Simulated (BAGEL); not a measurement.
# A workflow on Si2H4OF2 (SMILES O[SiH](F)[SiH2]F)

Aim: the energy (HF/6-31G*), then a single-point energy (NEVPT2(2,2)/6-31G*), then a single-point energy (CASPT2(2,2)/6-31G*) of Si2H4OF2. 

The calculation is run with BAGEL 1.2.2.

1 further run of the same task is left out (set aside as unsound or not needed).

### Step 1. The structure to begin with

Si2H4OF2: 9 atoms, total charge 0, spin state singlet. SMILES: `O[SiH](F)[SiH2]F`. The Si4–F5 distance was set to 4.515 Å, away from the relaxed value. At this shape a bond of the SMILES string is far longer than usual.

Bond lengths: O1–Si2 1.634 Å, Si2–F3 1.601 Å, Si2–Si4 2.358 Å, O1–H6 0.959 Å, Si2–H7 1.480 Å, Si4–H8 1.485 Å, Si4–H9 1.487 Å. Angles: O1–Si2–F3 110.8°, O1–Si2–Si4 109.5°, F3–Si2–Si4 107.8°, O1–Si2–H7 106.2°, F3–Si2–H7 107.1°, Si4–Si2–H7 115.4°, Si2–O1–H6 118.4°, Si2–Si4–H8 114.0°, Si2–Si4–H9 111.6°, H8–Si4–H9 109.2°.

### Step 2. The energy at HF/6-31G(d) (density fitting with svp-jkfit, spherical functions) (run 1)

The input, job.json:

```json
{ "bagel" : [

{
  "title" : "molecule",
  "basis" : "6-31gs.json",
  "df_basis" : "svp-jkfit",
  "angstrom" : "false",
  "geometry" : [
    { "atom" : "O", "xyz" : [  5.81295252,  0.02216649,  0.22126803 ] },
    { "atom" : "Si", "xyz" : [  6.04935726, -3.05600840,  0.28155030 ] },
    { "atom" : "F", "xyz" : [  6.08204952, -4.18511976, -2.52544889 ] },
    { "atom" : "Si", "xyz" : [  2.52804159, -4.77603712,  2.40068917 ] },
    { "atom" : "F", "xyz" : [ -4.03248658,  0.38285851,  0.63079058 ] },
    { "atom" : "H", "xyz" : [  4.19062264,  0.75575817, -0.11907164 ] },
    { "atom" : "H", "xyz" : [  8.53472505, -3.62613877,  1.42842508 ] },
    { "atom" : "H", "xyz" : [  1.84962992, -7.36779650,  1.56599714 ] },
    { "atom" : "H", "xyz" : [  2.89181387, -4.76828924,  5.18614548 ] }
  ]
},
{
  "title" : "hf"
},
{
  "title" : "print",
  "file" : "orbitals.molden",
  "orbitals" : "true"
}

]}
```

The basis set 6-31G* is read from a file made from the Basis Set Exchange's data (not shown).

Launch:

```
$ BAGEL_NUM_THREADS=1 BAGEL job.json > job.out
```

Log:

```text
* using 1 threads per process

  ===============================================================
  ===============================================================

  *** Geometry ***

  { "atom" : "O", "xyz" : [      5.812953,      0.022166,      0.221268 ] },
  { "atom" : "Si", "xyz" : [      6.049357,     -3.056008,      0.281550 ] },
  { "atom" : "F", "xyz" : [      6.082050,     -4.185120,     -2.525449 ] },
  { "atom" : "Si", "xyz" : [      2.528042,     -4.776037,      2.400689 ] },
  { "atom" : "F", "xyz" : [     -4.032487,      0.382859,      0.630791 ] },
  { "atom" : "H", "xyz" : [      4.190623,      0.755758,     -0.119072 ] },
  { "atom" : "H", "xyz" : [      8.534725,     -3.626139,      1.428425 ] },
  { "atom" : "H", "xyz" : [      1.849630,     -7.367796,      1.565997 ] },
  { "atom" : "H", "xyz" : [      2.891814,     -4.768289,      5.186145 ] },

  Number of auxiliary basis functions:      559

  Since a DF basis is specified, we compute 2- and 3-index integrals:
    o Being stored without compression. Storage requirement is 0.033 GB

  Number of basis functions:       86
  Number of electrons      :       58

    * METHOD: MOLECULE                             0.31

  *** RHF ***

  === Nuclear Repulsion ===
   261.6580542447

      * DIIS with orbital gradients will be used.

  === RHF iteration (6-31gs.json) ===
      0       -853.23737787          0.02571788           0.12
      1       -847.91878265          0.04476116           0.12
      2       -853.47779678          0.01609943           0.11
      3       -853.64768375          0.00757731           0.15
      4       -853.69992905          0.00165087           0.12
      5       -853.70809640          0.00083737           0.10
      6       -853.71266575          0.00082631           0.11
      7       -853.71706394          0.00092211           0.11
      8       -853.71684127          0.00055947           0.11
      9       -853.71765571          0.00028036           0.11
     10       -853.71789947          0.00003208           0.11
     11       -853.71790079          0.00001821           0.11
     12       -853.71790159          0.00000896           0.10
     13       -853.71790166          0.00000906           0.10
     14       -853.71790177          0.00000371           0.11
     15       -853.71790182          0.00000268           0.11
     16       -853.71790188          0.00000222           0.11
     17       -853.71790193          0.00000192           0.11
     18       -853.71790199          0.00000155           0.11
     19       -853.71790206          0.00000096           0.10
     20       -853.71790207          0.00000102           0.11
     21       -853.71790207          0.00000020           0.11
     22       -853.71790207          0.00000010           0.11
     23       -853.71790207          0.00000005           0.11
     24       -853.71790207          0.00000003           0.11
     25       -853.71790207          0.00000002           0.12
     26       -853.71790207          0.00000002           0.09
     27       -853.71790207          0.00000002           0.10
     28       -853.71790207          0.00000002           0.10
     29       -853.71790207          0.00000001           0.10
     30       -853.71790207          0.00000001           0.10
    * SCF iteration converged.

    * Permanent dipole moment:
           (   -4.071710,     3.001246,    -1.320600) a.u.

    * METHOD: HF                                   3.61

    * METHOD: PRINT                                0.01

  ===============================================================
```

Wall time 4.2 s (1 thread of Arm Neoverse V2, shared host); peak memory 0.15 GiB.

### Step 3. A single-point energy at NEVPT2(2,2)/6-31G(d) (density fitting with svp-jkfit, spherical functions) (run 2)

The input, input.json:

```json
{ "bagel": [

{
  "title": "molecule",
  "basis": "6-31gs.json",
  "df_basis": "svp-jkfit",
  "angstrom": "false",
  "geometry": [
    { "atom": "O", "xyz": [     5.81295252,     0.02216649,     0.22126803 ] },
    { "atom": "Si", "xyz": [     6.04935726,    -3.05600840,     0.28155030 ] },
    { "atom": "F", "xyz": [     6.08204952,    -4.18511976,    -2.52544889 ] },
    { "atom": "Si", "xyz": [     2.52804159,    -4.77603712,     2.40068917 ] },
    { "atom": "F", "xyz": [    -4.03248658,     0.38285851,     0.63079058 ] },
    { "atom": "H", "xyz": [     4.19062264,     0.75575817,    -0.11907164 ] },
    { "atom": "H", "xyz": [     8.53472505,    -3.62613877,     1.42842508 ] },
    { "atom": "H", "xyz": [     1.84962992,    -7.36779650,     1.56599714 ] },
    { "atom": "H", "xyz": [     2.89181387,    -4.76828924,     5.18614548 ] }
  ]
},

{
  "title": "hf"
},

{
  "title": "nevpt2",
  "nstate": 1,
  "nact": 2,
  "nclosed": 28,
  "active": [29, 30],
  "maxiter": 200,
  "natocc": "true",
  "ncore": 13
},

{
  "title": "print",
  "file": "orbitals.molden",
  "orbitals": "true"
}

]}
```

The basis set 6-31G* is read from a file made from the Basis Set Exchange's data (not shown).

Launch:

```
$ BAGEL_NUM_THREADS=1 BAGEL input.json > input.out
```

Log:

```text
* using 1 threads per process

  ===============================================================
  ===============================================================

  *** Geometry ***

  { "atom" : "O", "xyz" : [      5.812953,      0.022166,      0.221268 ] },
  { "atom" : "Si", "xyz" : [      6.049357,     -3.056008,      0.281550 ] },
  { "atom" : "F", "xyz" : [      6.082050,     -4.185120,     -2.525449 ] },
  { "atom" : "Si", "xyz" : [      2.528042,     -4.776037,      2.400689 ] },
  { "atom" : "F", "xyz" : [     -4.032487,      0.382859,      0.630791 ] },
  { "atom" : "H", "xyz" : [      4.190623,      0.755758,     -0.119072 ] },
  { "atom" : "H", "xyz" : [      8.534725,     -3.626139,      1.428425 ] },
  { "atom" : "H", "xyz" : [      1.849630,     -7.367796,      1.565997 ] },
  { "atom" : "H", "xyz" : [      2.891814,     -4.768289,      5.186145 ] },

  Number of auxiliary basis functions:      559

  Since a DF basis is specified, we compute 2- and 3-index integrals:
    o Being stored without compression. Storage requirement is 0.033 GB

  Number of basis functions:       86
  Number of electrons      :       58

    * METHOD: MOLECULE                             0.31

  *** RHF ***

  === Nuclear Repulsion ===
   261.6580542447

      * DIIS with orbital gradients will be used.

  === RHF iteration (6-31gs.json) ===
      0       -853.23737787          0.02571788           0.12
      1       -847.91878265          0.04476116           0.12
      2       -853.47779678          0.01609943           0.11
      3       -853.64768375          0.00757731           0.15
      4       -853.69992905          0.00165087           0.13
      5       -853.70809640          0.00083737           0.11
      6       -853.71266575          0.00082631           0.11
      7       -853.71706394          0.00092211           0.11
      8       -853.71684127          0.00055947           0.11
      9       -853.71765571          0.00028036           0.12
     10       -853.71789947          0.00003208           0.11
     11       -853.71790079          0.00001821           0.11
     12       -853.71790159          0.00000896           0.12
     13       -853.71790166          0.00000906           0.10
     14       -853.71790177          0.00000371           0.09
     15       -853.71790182          0.00000268           0.11
     16       -853.71790188          0.00000222           0.11
     17       -853.71790193          0.00000192           0.11
     18       -853.71790199          0.00000155           0.11
     19       -853.71790206          0.00000096           0.11
     20       -853.71790207          0.00000102           0.11
     21       -853.71790207          0.00000020           0.11
     22       -853.71790207          0.00000010           0.11
     23       -853.71790207          0.00000005           0.11
     24       -853.71790207          0.00000003           0.12
     25       -853.71790207          0.00000002           0.11
     26       -853.71790207          0.00000002           0.11
     27       -853.71790207          0.00000002           0.11
     28       -853.71790207          0.00000002           0.10
     29       -853.71790207          0.00000001           0.12
     30       -853.71790207          0.00000001           0.12
    * SCF iteration converged.

    * Permanent dipole moment:
           (   -4.071710,     3.001246,    -1.320600) a.u.

    * METHOD: HF                                   3.73

    * freezing 13 orbitals
  ---------------------------
      CASSCF calculation
  ---------------------------

    ==== Active orbitals : =====
         Orbital 29
         Orbital 30
    ============================

    * nstate   :      1
    * nclosed  :     28
    * nact     :      2
    * nvirt    :     56
  === CASSCF iteration (6-31gs.json) ===

    * Using the second-order algorithm

      0  0      -853.81632293     2.47e-02      0.03

      1  0      -853.87980319     9.96e-04      0.75

      2  0      -853.88019315     2.20e-04      0.73

      3  0      -853.88022223     1.01e-04      0.75

      4  0      -853.88022587     2.79e-05      0.68

      5  0      -853.88022632     1.07e-05      0.71

      6  0      -853.88022638     4.01e-06      0.69

      7  0      -853.88022639     1.51e-06      0.70

      8  0      -853.88022639     5.74e-07      0.67

      9  0      -853.88022639     2.18e-07      0.93

     10  0      -853.88022639     8.27e-08      0.66

     11  0      -853.88022639     3.14e-08      0.69

     12  0      -853.88022639     1.20e-08      0.64

     13  0      -853.88022639     4.54e-09      0.67

    * Second-order optimization converged. *

     guess   0:   closed 1.                   open ..

  === FCI iteration ===

      0  0      -853.62921400     1.50e-01      0.00
      1  0      -853.84356296     5.43e-02      0.00
      2  0 *    -853.88022639     3.40e-16      0.00

     * ci vector, state   0, <S^2> = 0.0000
       2.     0.7275702075
       .2    -0.6860332303

  === DF-NEVPT2 calculation ===

    * 3-index integral transformation done
    * assembly done

      NEVPT2 correlation energy:   -0.6205007025      0.19

          (+0)     -0.5522742671
          (+0)'    -0.0104565115
          (+1)     -0.0123583695
          (+1)'    -0.0000000000
          (+2)     -0.0000068441
          (-1)     -0.0453885437
          (-1)'     0.0000000000
          (-2)     -0.0000161666

      NEVPT2 total energy:       -854.5007270961

    * METHOD: NEVPT2                               9.92

    * METHOD: PRINT                                0.01

  ===============================================================
```

Run time: 14 s. Hardware: 1 thread of Arm Neoverse V2, shared host; peak memory 0.15 GiB.

### Step 4. A single-point energy at CASPT2(2,2)/6-31G(d) (density fitting with svp-jkfit, spherical functions) (run 3)

The input, job.json:

```json
{ "bagel" : [

{
  "title" : "molecule",
  "basis" : "6-31gs.json",
  "df_basis" : "svp-jkfit",
  "angstrom" : false,
  "geometry" : [
    { "atom" : "O", "xyz" : [     5.81295252,     0.02216649,     0.22126803 ] },
    { "atom" : "Si", "xyz" : [     6.04935726,    -3.05600840,     0.28155030 ] },
    { "atom" : "F", "xyz" : [     6.08204952,    -4.18511976,    -2.52544889 ] },
    { "atom" : "Si", "xyz" : [     2.52804159,    -4.77603712,     2.40068917 ] },
    { "atom" : "F", "xyz" : [    -4.03248658,     0.38285851,     0.63079058 ] },
    { "atom" : "H", "xyz" : [     4.19062264,     0.75575817,    -0.11907164 ] },
    { "atom" : "H", "xyz" : [     8.53472505,    -3.62613877,     1.42842508 ] },
    { "atom" : "H", "xyz" : [     1.84962992,    -7.36779650,     1.56599714 ] },
    { "atom" : "H", "xyz" : [     2.89181387,    -4.76828924,     5.18614548 ] }
  ]
},

{ "title" : "hf" },

{ "title" : "casscf", "nstate" : 1, "nact" : 2, "nclosed" : 28, "active" : [29, 30], "maxiter" : 200, "natocc" : true },

{ "title" : "print", "file" : "orbitals.molden", "orbitals" : true },

{ "title" : "smith", "method" : "caspt2", "ms" : true, "xms" : true, "sssr" : true, "shift" : 0.2, "shift_imag" : true, "ncore" : 13 }

]}
```

The basis set 6-31G* is read from a file made from the Basis Set Exchange's data (not shown).

Launch:

```
$ BAGEL_NUM_THREADS=1 BAGEL job.json > job.out
```

Log:

```text
* using 1 threads per process

  ===============================================================
  ===============================================================

  *** Geometry ***

  { "atom" : "O", "xyz" : [      5.812953,      0.022166,      0.221268 ] },
  { "atom" : "Si", "xyz" : [      6.049357,     -3.056008,      0.281550 ] },
  { "atom" : "F", "xyz" : [      6.082050,     -4.185120,     -2.525449 ] },
  { "atom" : "Si", "xyz" : [      2.528042,     -4.776037,      2.400689 ] },
  { "atom" : "F", "xyz" : [     -4.032487,      0.382859,      0.630791 ] },
  { "atom" : "H", "xyz" : [      4.190623,      0.755758,     -0.119072 ] },
  { "atom" : "H", "xyz" : [      8.534725,     -3.626139,      1.428425 ] },
  { "atom" : "H", "xyz" : [      1.849630,     -7.367796,      1.565997 ] },
  { "atom" : "H", "xyz" : [      2.891814,     -4.768289,      5.186145 ] },

  Number of auxiliary basis functions:      559

  Since a DF basis is specified, we compute 2- and 3-index integrals:
    o Being stored without compression. Storage requirement is 0.033 GB

  Number of basis functions:       86
  Number of electrons      :       58

    * METHOD: MOLECULE                             0.31

  *** RHF ***

  === Nuclear Repulsion ===
   261.6580542447

      * DIIS with orbital gradients will be used.

  === RHF iteration (6-31gs.json) ===
      0       -853.23737787          0.02571788           0.11
      1       -847.91878265          0.04476116           0.10
      2       -853.47779678          0.01609943           0.11
      3       -853.64768375          0.00757731           0.12
      4       -853.69992905          0.00165087           0.11
      5       -853.70809640          0.00083737           0.11
      6       -853.71266575          0.00082631           0.10
      7       -853.71706394          0.00092211           0.09
      8       -853.71684127          0.00055947           0.11
      9       -853.71765571          0.00028036           0.11
     10       -853.71789947          0.00003208           0.11
     11       -853.71790079          0.00001821           0.11
     12       -853.71790159          0.00000896           0.11
     13       -853.71790166          0.00000906           0.11
     14       -853.71790177          0.00000371           0.11
     15       -853.71790182          0.00000268           0.11
     16       -853.71790188          0.00000222           0.11
     17       -853.71790193          0.00000192           0.11
     18       -853.71790199          0.00000155           0.11
     19       -853.71790206          0.00000096           0.11
     20       -853.71790207          0.00000102           0.10
     21       -853.71790207          0.00000020           0.09
     22       -853.71790207          0.00000010           0.11
     23       -853.71790207          0.00000005           0.11
     24       -853.71790207          0.00000003           0.10
     25       -853.71790207          0.00000002           0.11
     26       -853.71790207          0.00000002           0.12
     27       -853.71790207          0.00000002           0.11
     28       -853.71790207          0.00000002           0.11
     29       -853.71790207          0.00000001           0.11
     30       -853.71790207          0.00000001           0.11
    * SCF iteration converged.

    * Permanent dipole moment:
           (   -4.071710,     3.001246,    -1.320600) a.u.

    * METHOD: HF                                   3.56

  ---------------------------
      CASSCF calculation
  ---------------------------

    ==== Active orbitals : =====
         Orbital 29
         Orbital 30
    ============================

    * nstate   :      1
    * nclosed  :     28
    * nact     :      2
    * nvirt    :     56
  === CASSCF iteration (6-31gs.json) ===

    * Using the second-order algorithm

      0  0      -853.81632293     2.47e-02      0.03

      1  0      -853.87980319     9.96e-04      0.70

      2  0      -853.88019315     2.20e-04      0.75

      3  0      -853.88022223     1.01e-04      0.71

      4  0      -853.88022587     2.79e-05      0.70

      5  0      -853.88022632     1.07e-05      0.71

      6  0      -853.88022638     4.01e-06      0.71

      7  0      -853.88022639     1.51e-06      0.67

      8  0      -853.88022639     5.74e-07      0.68

      9  0      -853.88022639     2.18e-07      0.89

     10  0      -853.88022639     8.27e-08      0.68

     11  0      -853.88022639     3.14e-08      0.67

     12  0      -853.88022639     1.20e-08      0.63

     13  0      -853.88022639     4.54e-09      0.66

    * Second-order optimization converged. *

     guess   0:   closed 1.                   open ..

  === FCI iteration ===

      0  0      -853.62921400     1.50e-01      0.00
      1  0      -853.84356296     5.43e-02      0.00
      2  0 *    -853.88022639     3.40e-16      0.00

     * ci vector, state   0, <S^2> = 0.0000
       2.     0.7275702075
       .2    -0.6860332303

    * METHOD: CASSCF                               9.45

    * METHOD: PRINT                                0.01

  === SMITH program ===

    * freezing 13 orbitals

    * Approximate memory requirement for SMITH calulation per MPI process:
      o Storage requirement for T-amplitude, lambda, and residual is 0.03 GB
      o Storage requirement for MO integrals is 0.01 GB
    * Calculating and saving rdm4f

    * Zeroth order energy : state  0       -0.5030882497

    * CASPT2 iteration is performed using orthogonal basis

      -------------------------------------------  CASPT2 iteration  ---------------------------------------------------
       #      aibj      arbs      arbi      airj      risj      airs      arst      rist         Etot      error   time
      ------------------------------------------------------------------------------------------------------------------

       0  -0.55020  -0.00002  -0.05005  -0.01372  -0.00001  -0.01027  -0.00000   0.00000   -0.6242796  0.0004677   0.10
       1  -0.55021  -0.00002  -0.05010  -0.01373  -0.00001  -0.01032  -0.00000   0.00000   -0.6243853  0.0000392   0.09
       2  -0.55021  -0.00002  -0.05010  -0.01373  -0.00001  -0.01032  -0.00000  -0.00000   -0.6243863  0.0000040   0.09
       3  -0.55021  -0.00002  -0.05010  -0.01373  -0.00001  -0.01032  -0.00000  -0.00000   -0.6243863  0.0000005   0.09

      ------------------------------------------------------------------------------------------------------------------

    * CASPT2 energy : state  0     -854.5072956822
        w/o shift correction       -854.5046126809
        reference weight              0.8461192879

    * METHOD: SMITH                                0.68

  ===============================================================
```

Wall time 14 s (1 thread of Arm Neoverse V2, shared host); peak memory 0.21 GiB.

### Step 5. Summary of results

| quantity | value |
| --- | --- |
| run 1, HF/6-31G*: total energy | -853.71790 Eh |
| run 1, HF/6-31G*: dipole moment | 13.29 D |
| run 1, HF/6-31G*: HOMO energy | -7.68 eV |
| run 1, HF/6-31G*: LUMO energy | -3.56 eV |
| run 1, HF/6-31G*: HOMO–LUMO gap | 4.11 eV |
| run 2, NEVPT2(2,2)/6-31G*: total energy | -854.50073 Eh |
| run 3, CASPT2(2,2)/6-31G*: total energy | -854.50730 Eh |

**Reading.** One bond (run 1, HF/6-31G*) is far stretched, which a spin-restricted single reference describes badly; a broken-symmetry solution may lie lower.
